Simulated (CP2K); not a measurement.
# CH3InO (In(CO)H3) at PM6

What is the vertical electron affinity of CH3InO (In(CO)H3) at PM6? 

Program for the calculation: CP2K 2026.2.

### 1 The molecule

The species is CH3InO (6 atoms), meant as a singlet with charge 0. As SMILES, `[H][In]([H])([H])<-[C-]#[O+]`. The shape comes from GFN1-xTB, which is rough for such elements, and wasn't checked as a minimum.

Bond lengths: In1–C2 2.441 Å, C2–O3 1.120 Å, In1–H4 1.701 Å, In1–H5 1.700 Å, In1–H6 1.701 Å. Angles: In1–C2–O3 178.1°, C2–In1–H4 93.1°, C2–In1–H5 94.1°, C2–In1–H6 93.2°, H4–In1–H5 119.8°, H4–In1–H6 119.5°, H5–In1–H6 119.7°.

### 2 Energy and gradient at PM6

run.inp reads:

```
&FORCE_EVAL
    METHOD QS
    &DFT
        CHARGE 0
        MULTIPLICITY 1
        &QS
            METHOD PM6
            EPS_DEFAULT 1.0E-10
            &SE
                &COULOMB
                    CUTOFF [angstrom] 50
                    RC_RANGE [angstrom] 0
                &END
                &EXCHANGE
                    CUTOFF [angstrom] 50
                    RC_RANGE [angstrom] 0
                &END
            &END
        &END
        # isolated system
        &POISSON
            PERIODIC NONE
            POISSON_SOLVER ANALYTIC
        &END
        # SCF settings
        &SCF
            SCF_GUESS ATOMIC
            EPS_SCF 1.0E-06
            MAX_SCF 100
            ADDED_MOS 4
            &DIAGONALIZATION
                ALGORITHM STANDARD
            &END
            &MIXING
                METHOD DIRECT_P_MIXING
                ALPHA 0.4
            &END
        &END
        &PRINT
            &MOMENTS
                PERIODIC F
                REFERENCE COM
                MAX_MOMENT 1
            &END
            &MO ON
                ENERGIES T
                OCCUPATION_NUMBERS T
                NDIGITS 6
                &EACH
                    QS_SCF 0
                &END
                ADD_LAST NUMERIC
            &END
            &HIRSHFELD OFF
            &END
        &END
    &END
    # atoms, cell and kinds
    &SUBSYS
        &CELL
            ABC [angstrom] 12.6 12.9 13.7
            PERIODIC NONE
        &END
        &COORD
            In     5.878450     6.455430     5.131400
            C      5.904110     6.473740     7.572510
            O      5.937750     6.451590     8.691790
            H      7.576390     6.456970     5.021880
            H      5.023610     7.920090     5.008210
            H      5.035710     4.979910     5.057750
        &END
    &END
    &PRINT
        &FORCES ON
        &END
    &END
&END

&GLOBAL
    PROJECT run
    RUN_TYPE ENERGY_FORCE
    PRINT_LEVEL MEDIUM
&END
```

On the command line:

```bash
OMP_NUM_THREADS=1 cp2k.psmp run.inp > run.out
```

Log, cut to the lines that bear on the results:

```text
CP2K| version string:                                       CP2K version 2026.2
[...]
 GLOBAL| Method name                                                        CP2K
[...]
 GLOBAL| Run type                                                   ENERGY_FORCE
[...]
                             - Atoms:                                          6
[...]
                             - Spherical basis functions:                     15
[...]
 Number of electrons:                                                         16
[...]
     1 P_Mix/Diag. 0.40E+00    0.0     0.76313848       -14.9515721249 -1.50E+01
[...]
    15 DIIS/Diag.  0.27E-06    0.0     0.00000031       -18.5243380319 -1.45E-11
  *** SCF run converged in    15 steps ***
  Core-core repulsion energy [eV]:                            563.14794748348334
  Core Hamiltonian energy [eV]:                              -808.98422106939449
  Two-electron integral energy [eV]:                         -516.47319857914408
  Electronic energy [eV]:                                   -1067.22082035896642
  Total energy [eV]:                                         -504.07287287548314
  Atomic reference energy [eV]:                               507.96252765293366
  Heat of formation [kcal/mol]:                                89.69757715169476
[...]
 SE_DIPOLE| Moment [Debye]         -0.01187697      -0.01916524      -1.55933989
 SE_DIPOLE| Derivative [a.u.]       0.00000000       0.00000000       0.00000000
 ENERGY| Total FORCE_EVAL ( QS ) energy [hartree]            -18.524338031931340
 FORCES| Atomic forces [hartree/bohr]
 FORCES|   Atom     x               y               z               |f|
 FORCES|      1  5.44846184E-04  1.02203695E-04  6.59303190E-03   6.61629598E-03
 FORCES|      2 -6.72535934E-04  3.86936789E-04 -2.55718248E-02   2.55835933E-02
 FORCES|      3  8.57666566E-04 -4.41872691E-04  3.43160492E-02   3.43296093E-02
 FORCES|      4  8.38399688E-02  1.57063902E-04 -5.43502437E-03   8.40160968E-02
 FORCES|      5 -4.26368984E-02  7.31085140E-02 -6.20887423E-03   8.48605329E-02
 FORCES|      6 -4.19330472E-02 -7.33128457E-02 -3.69335773E-03   8.45387171E-02
 FORCES| Sum     1.11022302E-16  0.00000000E+00 -1.94289029E-16
 FORCES| Total atomic force                                       2.23772605E-16
[...]
```

It took 0.86 s on 1 thread of Intel Xeon 6975P-C (Granite Rapids), shared host; peak memory 0.19 GiB.

### 3 The doublet anion, same level

qs.inp reads:

```
&GLOBAL
 PROJECT qs
 RUN_TYPE ENERGY_FORCE
 PRINT_LEVEL MEDIUM
&END

&FORCE_EVAL
 METHOD QS
 &DFT
  CHARGE -1
  MULTIPLICITY 2
  UKS T
  &QS
   METHOD PM6
   EPS_DEFAULT 1.0E-10
   &SE
    &COULOMB
     CUTOFF [angstrom] 50
     RC_RANGE [angstrom] 0
    &END
    &EXCHANGE
     CUTOFF [angstrom] 50
     RC_RANGE [angstrom] 0
    &END
   &END
  &END
  &POISSON
   PERIODIC NONE
   POISSON_SOLVER ANALYTIC
  &END
  &SCF
   SCF_GUESS ATOMIC
   EPS_SCF 1.0E-06
   MAX_SCF 100
   ADDED_MOS 2
   &DIAGONALIZATION
    ALGORITHM STANDARD
   &END
   &MIXING
    METHOD DIRECT_P_MIXING
    ALPHA 0.4
   &END
  &END
  &PRINT
   &MOMENTS
    PERIODIC F
    REFERENCE COM
    MAX_MOMENT 1
   &END
   &MO ON
    ENERGIES T
    OCCUPATION_NUMBERS T
    NDIGITS 6
    &EACH
     QS_SCF 0
    &END
    ADD_LAST NUMERIC
   &END
   &HIRSHFELD OFF
   &END
  &END
 &END
 &SUBSYS
  &CELL
   ABC 12.6 12.9 13.7
   PERIODIC NONE
  &END
  &COORD
   In     5.878450     6.455430     5.131400
   C      5.904110     6.473740     7.572510
   O      5.937750     6.451590     8.691790
   H      7.576390     6.456970     5.021880
   H      5.023610     7.920090     5.008210
   H      5.035710     4.979910     5.057750
  &END
 &END
 &PRINT
  &FORCES ON
  &END
 &END
&END
```

On the command line:

```bash
OMP_NUM_THREADS=1 cp2k.psmp -i qs.inp > qs.out 2>&1
```

Log, cut to the lines that bear on the results:

```text
CP2K| version string:                                       CP2K version 2026.2
[...]
 GLOBAL| Method name                                                        CP2K
[...]
 GLOBAL| Run type                                                   ENERGY_FORCE
[...]
                             - Atoms:                                          6
[...]
                             - Spherical basis functions:                     15
[...]
 Number of electrons:                                                          9
[...]
     1 P_Mix/Diag. 0.40E+00    0.0     0.37861624       -15.1280116007 -1.51E+01
[...]
    23 DIIS/Diag.  0.61E-06    0.0     0.00000083       -18.5275641237 -3.34E-12
  *** SCF run converged in    23 steps ***
  Core-core repulsion energy [eV]:                            563.14794748348334
  Core Hamiltonian energy [eV]:                              -848.53420674489735
  Two-electron integral energy [eV]:                         -437.54880007083949
  Electronic energy [eV]:                                   -1067.30860678031718
  Total energy [eV]:                                         -504.16065929683384
  Atomic reference energy [eV]:                               507.96252765293366
  Heat of formation [kcal/mol]:                                87.67317402275248
[...]
 SE_DIPOLE| Moment [Debye]          0.08363268       0.02987103       6.58595814
 SE_DIPOLE| Derivative [a.u.]       0.00000000       0.00000000       0.00000000
 ENERGY| Total FORCE_EVAL ( QS ) energy [hartree]            -18.527564123697367
 FORCES| Atomic forces [hartree/bohr]
 FORCES|   Atom     x               y               z               |f|
 FORCES|      1  1.23758962E-03  3.08126532E-04  6.14283326E-02   6.14415708E-02
 FORCES|      2 -3.90754092E-03  2.40605903E-03 -1.43247641E-01   1.43321124E-01
 FORCES|      3  3.59516885E-03 -2.48409322E-03  1.18622032E-01   1.18702496E-01
 FORCES|      4  8.50608084E-02  1.19307057E-04 -1.26382769E-02   8.59946592E-02
 FORCES|      5 -4.33321825E-02  7.41308145E-02 -1.33284232E-02   8.68947787E-02
 FORCES|      6 -4.26538435E-02 -7.44802139E-02 -1.08360237E-02   8.65105314E-02
 FORCES| Sum     5.55111512E-17  1.52655666E-16  1.66533454E-16
 FORCES| Total atomic force                                       2.32634115E-16
[...]
```

It took 0.86 s on 1 thread of Intel Xeon 6975P-C (Granite Rapids), shared host; peak memory 0.19 GiB.

### 4 Summary of results

Level: PM6.

| quantity | value |
| --- | --- |
| singlet CH3InO: total energy | -18.52434 Eh |
| singlet CH3InO: dipole moment | 1.56 D |
| singlet CH3InO: HOMO energy | -11.14 eV |
| singlet CH3InO: LUMO energy | 0.39 eV |
| singlet CH3InO: HOMO–LUMO gap | 11.53 eV |
| singlet CH3InO: heat of formation at this unrelaxed shape | 89.7 kcal/mol |
| singlet CH3InO: largest force on an atom | 4.364 eV/Å |
| doublet anion: total energy | -18.52756 Eh |
| doublet anion: HOMO energy (highest over α and β) | -0.63 eV |
| doublet anion: LUMO energy (lowest over α and β) | 7.72 eV |
| doublet anion: heat of formation at this unrelaxed shape | 87.7 kcal/mol |
| doublet anion: largest force on an atom | 7.370 eV/Å |
| vertical electron affinity (to the doublet anion) | 0.088 eV |

What this shows: At fixed nuclei the extra electron is bound by 0.09 eV (2.0 kcal/mol). The largest force (singlet CH3InO) is 4.36 eV/Å: the shape isn't a stationary point for this species at this level. A minimal valence basis can't be trusted even for the sign of an electron affinity.
